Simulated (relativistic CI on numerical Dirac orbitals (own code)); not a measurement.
**Mc¹¹²⁺: one ion under different settings**

Aim: see what numerical and physical settings do to the SCF, the total energy and the lowest levels of Mc¹¹²⁺.

The numbers are computed with relativistic CI on numerical Dirac orbitals (own code) version 3 (Dirac-Coulomb-Breit CI, KLI orbitals optimised for each configuration, model QED (radiative potential, 1s self-energy scaled to tabulated hydrogen-like ionisation energies), numerical settings as typed), except any that are marked as measured or tabulated.

### 1 The atom as given

| Item | Value |
| --- | --- |
| ion | Mc¹¹²⁺ (Mc CXIII) |
| nuclear charge | 115 |
| electrons | 3 |
| isotope | A = 290 |

### 2 Usual settings

Settings of the run:

```ini
atom Mc  Z=115  charge=112  electrons=3
nucleus A=290  rms_radius_fm=6.1036
hamiltonian dirac-coulomb  breit=on  qed=on  c_scale=1
orbitals kli  potential=per-configuration
slater_scale 1
correlation none
mixing on
grid step=0.0125 r_max=2
scf mixing=0.4 start=green max_iterations=150 tolerance=2e-08 node_fill=0.05
configurations
  [He] 2s
end
```

Command:

```
> python run_levels.py task.json out
```

The settings of every run stand in task.json; they run in order.

Results of the run (chosen fields of its result record, rounded):

```text
{
  "status": "converged",
  "levels [i, E_cm, J2, conf, term, w_term, w_jj]": [
    [0, 0, 1, "2s", "2S", 1, 1]
  ],
  "total_energy [Ha]": -18957.684481,
  "n_levels_all": 1,
  "overlap": 3.34107e-11,
  "scf_iterations": [7],
  "orbital_energies [Ha]": {"1s": -8315.0, "2s": -2186.96},
  "configurations [conf, odd, states, E_av_Ha, breit_Ha, qed_Ha]": [
    ["2s", 0, 2, -19033.90142, 30.26, 45.96]
  ],
  "scf_steps of the first configuration [iteration, E_Ha, residual, outer_eigenvalue_Ha]": [
    [1, -19032.98923, 1.72, -2255],
    [2, -19033.56376, 1.03, -2227],
    [3, -19033.90156, 0.00387, -2187],
    [4, -19033.90145, 0.000685, -2187],
    [5, -19033.90142, 5.45e-07, -2187],
    [6, -19033.90142, 7.74e-08, -2187],
    [7, -19033.90142, 4.23e-10, -2187]
  ]
}
```

Wall time 0.02 s (1 thread of Neoverse-V2, shared host).

### 3 Slater scale 1.2, tolerance 1e-05

Settings of the run:

```ini
atom Mc  Z=115  charge=112  electrons=3
nucleus A=290  rms_radius_fm=6.1036
hamiltonian dirac-coulomb  breit=on  qed=on  c_scale=1
orbitals kli  potential=per-configuration
slater_scale 1.2
correlation none
mixing on
grid step=0.0125 r_max=2
scf mixing=0.4 start=green max_iterations=150 tolerance=1e-05 node_fill=0.05
configurations
  [He] 2s
end
```

From the record:

```text
{
  "status": "converged",
  "levels [i, E_cm, J2, conf, term, w_term]": [
    [0, 0, 1, "2s", "2S", 1]
  ],
  "total_energy [Ha]": -18957.68448,
  "n_levels_all": 1,
  "overlap": 3.34143e-11,
  "scf_iterations": [5],
  "orbital_energies [Ha]": {"1s": -8315.0, "2s": -2186.96},
  "configurations [conf, odd, states, E_av_Ha, breit_Ha, qed_Ha]": [
    ["2s", 0, 2, -19033.90142, 30.26, 45.96]
  ],
  "scf_steps of the first configuration [iteration, E_Ha, residual, outer_eigenvalue_Ha]": [
    [1, -19032.98923, 1.72, -2255],
    [2, -19033.56376, 1.03, -2227],
    [3, -19033.90156, 0.00387, -2187],
    [4, -19033.90145, 0.000685, -2187],
    [5, -19033.90142, 5.45e-07, -2187]
  ]
}
```

It took 0.02 s on 1 thread of Neoverse-V2, shared host.

### 4 Potential mixing 0.2, Breit term off, end of the grid 3.0

Settings of the run:

```ini
atom Mc  Z=115  charge=112  electrons=3
nucleus A=290  rms_radius_fm=6.1036
hamiltonian dirac-coulomb  breit=off  qed=on  c_scale=1
orbitals kli  potential=per-configuration
slater_scale 1
correlation none
mixing on
grid step=0.0125 r_max=3
scf mixing=0.2 start=green max_iterations=150 tolerance=2e-08 node_fill=0.05
configurations
  [He] 2s
end
```

From the record:

```text
{
  "status": "converged",
  "levels [i, E_cm, J2, conf, term, w_term]": [
    [0, 0, 1, "2s", "2S", 1]
  ],
  "total_energy [Ha]": -18987.941985,
  "n_levels_all": 1,
  "overlap": 3.34138e-11,
  "scf_iterations": [7],
  "orbital_energies [Ha]": {"1s": -8315.0, "2s": -2186.96},
  "configurations [conf, odd, states, E_av_Ha, breit_Ha, qed_Ha]": [
    ["2s", 0, 2, -19033.90142, 0, 45.96]
  ],
  "scf_steps of the first configuration [iteration, E_Ha, residual, outer_eigenvalue_Ha]": [
    [1, -19032.98923, 1.72, -2255],
    [2, -19033.31118, 1.38, -2241],
    [3, -19033.90161, 0.00517, -2187],
    [4, -19033.90156, 0.00382, -2187],
    [5, -19033.90142, 9.75e-07, -2187],
    [6, -19033.90142, 7.77e-07, -2187],
    [7, -19033.90142, 9.87e-10, -2187]
  ]
}
```

Run time: 0.021 s. Hardware: 1 thread of Neoverse-V2, shared host.

### 5 Nuclear radius 6.7139

Settings of the run:

```ini
atom Mc  Z=115  charge=112  electrons=3
nucleus A=290  rms_radius_fm=6.7139
hamiltonian dirac-coulomb  breit=on  qed=on  c_scale=1
orbitals kli  potential=per-configuration
slater_scale 1
correlation none
mixing on
grid step=0.0125 r_max=2
scf mixing=0.4 start=green max_iterations=150 tolerance=2e-08 node_fill=0.05
configurations
  [He] 2s
end
```

From the record:

```text
{
  "status": "converged",
  "levels [i, E_cm, J2, conf, term, w_term]": [
    [0, 0, 1, "2s", "2S", 1]
  ],
  "total_energy [Ha]": -18937.199868,
  "n_levels_all": 1,
  "overlap": 3.03883e-11,
  "scf_iterations": [7],
  "orbital_energies [Ha]": {"1s": -8305.85, "2s": -2184.79},
  "configurations [conf, odd, states, E_av_Ha, breit_Ha, qed_Ha]": [
    ["2s", 0, 2, -19013.07415, 30.16, 45.71]
  ],
  "scf_steps of the first configuration [iteration, E_Ha, residual, outer_eigenvalue_Ha]": [
    [1, -19012.16551, 1.72, -2252],
    [2, -19012.73781, 1.03, -2225],
    [3, -19013.0743, 0.00385, -2185],
    [4, -19013.07418, 0.000684, -2185],
    [5, -19013.07415, 5.42e-07, -2185],
    [6, -19013.07415, 7.75e-08, -2185],
    [7, -19013.07415, 4.15e-10, -2185]
  ]
}
```

Wall time 0.021 s (1 thread of Neoverse-V2, shared host).

The changed nuclear radius is not that of the isotope named.

### 6 QED terms off, potential mixing 0.05, node fill 0.01

Settings of the run:

```ini
atom Mc  Z=115  charge=112  electrons=3
nucleus A=290  rms_radius_fm=6.1036
hamiltonian dirac-coulomb  breit=on  qed=off  c_scale=1
orbitals kli  potential=per-configuration
slater_scale 1
correlation none
mixing on
grid step=0.0125 r_max=2
scf mixing=0.05 start=green max_iterations=150 tolerance=2e-08 node_fill=0.01
configurations
  [He] 2s
end
```

From the record:

```text
{
  "status": "converged",
  "levels [i, E_cm, J2, conf, term, w_term]": [
    [0, 0, 1, "2s", "2S", 1]
  ],
  "total_energy [Ha]": -19003.64252,
  "n_levels_all": 1,
  "overlap": 3.34149e-11,
  "scf_iterations": [7],
  "orbital_energies [Ha]": {"1s": -8315.62, "2s": -2187.11},
  "configurations [conf, odd, states, E_av_Ha, breit_Ha, qed_Ha]": [
    ["2s", 0, 2, -19033.9012, 30.26, 0]
  ],
  "scf_steps of the first configuration [iteration, E_Ha, residual, outer_eigenvalue_Ha]": [
    [1, -19032.98923, 1.71, -2255],
    [2, -19033.07587, 1.63, -2251],
    [3, -19033.90145, 0.00611, -2187],
    [4, -19033.90144, 0.00577, -2187],
    [5, -19033.9012, 1.27e-06, -2187],
    [6, -19033.9012, 1.21e-06, -2187],
    [7, -19033.9012, 1.54e-09, -2187]
  ]
}
```

Run time: 0.0054 s. Hardware: 1 thread of Neoverse-V2, shared host.

### 7 Comparison

| setting | total energy less usual (Ha) | largest shift of a level among the lowest eight of both runs, same label and place (cm⁻¹) | SCF iterations | time | lowest level | kind of change |
| --- | --- | --- | --- | --- | --- | --- |
| usual | 0 | 0 | 7 | 0.02 s | 2s 2S1/2 | - |
| Slater scale 1.2, tolerance 1e-05 | 5.4e-07 | - | 5 | 0.02 s | 2s 2S1/2 | model term |
| potential mixing 0.2, Breit term off, end of the grid 3.0 | -30.3 | - | 7 | 0.021 s | 2s 2S1/2 | model term |
| nuclear radius 6.7139 | 20.5 | - | 7 | 0.021 s | 2s 2S1/2 | unphysical constant |
| QED terms off, potential mixing 0.05, node fill 0.01 | -46 | - | 7 | 0.0054 s | 2s 2S1/2 | model term |

### 8 Results

| quantity | value |
| --- | --- |
| lowest level, usual settings | 2s 2S1/2 |
| total energy | -18957.6845 Ha |

No visible change in the result comes from «Slater scale 1.2, tolerance 1e-05». Only the listed configurations are in the model. The first configuration was taken from a lighter ion with as many electrons.
